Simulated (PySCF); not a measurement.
**C3H5BClF (SMILES CC1(Cl)CB1F): levels of theory compared**

Aim: a comparison of 4 runs (PBE0/6-31G, B3LYP/6-31G*, PBE0/def2-SVP) of C3H5BClF. The job is set up through a Python script.

The calculation is run with PySCF 2.14.0.

### Step 1. The molecule

C3H5BClF has 11 atoms, charge 0, and is taken as a singlet. As SMILES, `CC1(Cl)CB1F`. The shape is that of a PBE0-D4/def2-TZVP optimisation.

Bond lengths: C1–C2 1.498 Å, C2–Cl3 1.779 Å, C2–C4 1.574 Å, C2–B5 1.522 Å, C4–B5 1.514 Å, B5–F6 1.305 Å, C1–H7 1.091 Å, C1–H8 1.094 Å, C1–H9 1.093 Å, C4–H10 1.087 Å, C4–H11 1.088 Å. Some angles: C1–C2–Cl3 113.2°, C1–C2–C4 118.7°, C1–C2–B5 129.1°, Cl3–C2–C4 113.4°, Cl3–C2–B5 112.5°, C4–C2–B5 58.5°, C2–C4–B5 59.0°, C2–B5–C4 62.4°, C2–B5–F6 148.1°, C4–B5–F6 148.9°.

### Step 2. Energy and gradient at PBE0/6-31G (run 1)

geometry.xyz

```xyz
11
C3H5BClF
C     -0.137800    -1.399900    -0.248400
C      0.209200     0.050100    -0.390500
Cl     1.561400     0.339700    -1.509500
C      0.268600     0.942900     0.904300
B     -0.683300     1.272500    -0.225700
F     -1.541300     2.098300    -0.759700
H     -0.434900    -1.824300    -1.208900
H      0.714400    -1.967300     0.135900
H     -0.973400    -1.520600     0.446200
H      1.164800     1.530600     1.084700
H     -0.082300     0.421100     1.792100
```

job.py

```python
from pyscf import gto, dft

mol = gto.M(
    atom='geometry.xyz',
    max_memory=1860,
    verbose=3,
    basis='6-31g',
    spin=0,
)

mf = dft.RKS(mol, xc='pbe0')
mf.conv_tol = 1e-10
mf.grids.level = 5
mf.kernel()
if not mf.converged:
    mf = mf.newton().run(mf.mo_coeff, mf.mo_occ)

etot = mf.e_tot
print('E(%s) = %.9f' % ('PBE0', etot))
grad = mf.nuc_grad_method().kernel()
dip = mf.dip_moment()
pop, q = mf.mulliken_pop()
```

The run is started by

```console
$ OMP_NUM_THREADS=1 python job.py
```

What it wrote:

```text
converged SCF energy = -701.70496317893
[... 9 lines left out ...]
Dipole moment(X, Y, Z, Debye): -0.76991, -1.14758,  1.95933
[... 80 lines left out ...]
charge of   10H =      0.20810
```

It took 26 s on 1 thread of Intel Xeon Platinum 8488C (Sapphire Rapids), shared host; peak memory 0.68 GiB.

### Step 3. Energy and forces at B3LYP/6-31G(d) (spherical functions) (run 2)

calc.py

```python
import pyscf.grad
from pyscf import gto, dft

mol = gto.M(
    atom='''
C     -0.137800    -1.399900    -0.248400
C      0.209200     0.050100    -0.390500
Cl     1.561400     0.339700    -1.509500
C      0.268600     0.942900     0.904300
B     -0.683300     1.272500    -0.225700
F     -1.541300     2.098300    -0.759700
H     -0.434900    -1.824300    -1.208900
H      0.714400    -1.967300     0.135900
H     -0.973400    -1.520600     0.446200
H      1.164800     1.530600     1.084700
H     -0.082300     0.421100     1.792100
''',
    max_memory=1860,
    charge=0,
    verbose=3,
    basis='6-31g*',
)

mf = dft.RKS(mol)
mf.xc = 'b3lyp'
mf.grids.level = 5
mf.conv_tol = 1e-10
mf.kernel()
if not mf.converged:
    mf = mf.newton().run(mf.mo_coeff, mf.mo_occ)

e_tot = mf.e_tot
print('E = %.10f Eh' % e_tot)
grad = mf.Gradients().kernel()
dip = mf.dip_moment()
pop, q = mf.mulliken_pop()
```

The run is started by

```console
$ OMP_NUM_THREADS=1 python calc.py
```

What it wrote:

```text
converged SCF energy = -702.214392208753
[... 9 lines left out ...]
Dipole moment(X, Y, Z, Debye): -0.91641, -0.79760,  1.63600
[... 110 lines left out ...]
charge of   10H =      0.17433
```

Run time: 41 s. Hardware: 1 thread of Intel Xeon Platinum 8488C (Sapphire Rapids), shared host; peak memory 0.98 GiB.

Run 3 isn't shown in full; the table further down has it.

### Step 4. Energy and forces at PBE0/def2-SVP (run 4)

job.py

```python
from pyscf import gto, dft

mol = gto.M(
    atom='''
C     -0.260404    -2.645428    -0.469408
C      0.395331     0.094675    -0.737938
Cl     2.950618     0.641940    -2.852542
C      0.507580     1.781823     1.708879
B     -1.291250     2.404676    -0.426511
F     -2.912635     3.965212    -1.435625
H     -0.821842    -3.447427    -2.284490
H      1.350020    -3.717658     0.256814
H     -1.839459    -2.873518     0.843196
H      2.201153     2.892415     2.049786
H     -0.155524     0.795764     3.386578
''',
    verbose=4,
    spin=0,
    max_memory=1860,
    basis='def2-svp',
    unit='bohr',
)

ks = dft.RKS(mol)
ks.xc = 'pbe0'
ks.conv_tol = 1e-10
ks.grids.level = 5
ks.kernel()
if not ks.converged:
    ks = ks.newton().run(ks.mo_coeff, ks.mo_occ)

e_tot = ks.e_tot
print('Final energy', e_tot)
grad = ks.nuc_grad_method().kernel()
ks.analyze()
```

The run is started by

```console
$ OMP_NUM_THREADS=1 python job.py
```

What it wrote:

```text
PySCF version 2.14.0

[... 80 lines left out ...]
converged SCF energy = -701.480782229126
[... 29 lines left out ...]
MO #8   energy= -7.25491330242122  occ= 2
[... 14 lines left out ...]
MO #23  energy= -0.397239244642501 occ= 2
[... 14 lines left out ...]
MO #38  energy= 0.237345846102235  occ= 0
[... 14 lines left out ...]
MO #53  energy= 0.658062380245739  occ= 0
[... 14 lines left out ...]
MO #68  energy= 1.08124615635982   occ= 0
[... 14 lines left out ...]
MO #83  energy= 1.69515202796047   occ= 0
[... 14 lines left out ...]
MO #98  energy= 2.34969211055044   occ= 0
[... 14 lines left out ...]
MO #113 energy= 3.92230532923222   occ= 0
[... 127 lines left out ...]
Dipole moment(X, Y, Z, Debye): -0.63044, -0.99033,  1.53022
```

Run time: 45 s. Hardware: 1 thread of Intel Xeon Platinum 8488C (Sapphire Rapids), shared host; peak memory 1.2 GiB.

### Step 5. All runs side by side

| run | level | Cartesian functions | energy (Eh) | dipole moment (D) | HOMO energy (eV) | LUMO energy (eV) | wall time |
| --- | --- | --- | --- | --- | --- | --- | --- |
| 1 | PBE0/6-31G | no | -701.704963 | 2.40 | -7.28 | -1.13 | 26 s |
| 2 | B3LYP/6-31G* (spherical functions) | no | -702.214392 | 2.04 | -6.81 | -1.09 | 41 s |
| 3 | B3LYP/6-31G* (Cartesian functions) | yes | -702.221105 | 2.04 | -6.81 | -1.09 | 43 s |
| 4 | PBE0/def2-SVP | no | -701.480782 | 1.93 | -7.16 | -1.06 | 45 s |

### Step 6. What came out

```
                       quantity          value
            run 4: total energy  -701.48078 Eh
           run 4: dipole moment         1.93 D
             run 4: HOMO energy       -7.16 eV
             run 4: LUMO energy       -1.06 eV
           run 4: HOMO–LUMO gap        6.10 eV
run 4: largest force on an atom     0.355 eV/Å
```

In words: The dipole moment (its size) runs from 1.93 D (PBE0/def2-SVP) to 2.40 D (PBE0/6-31G). The HOMO–LUMO gap runs from 5.72 eV (B3LYP/6-31G*) to 6.15 eV (PBE0/6-31G). The two ends differ in method and basis. Totals of different functionals can't be ranked against each other. All runs together took 2.6 min, the longest 45 s.
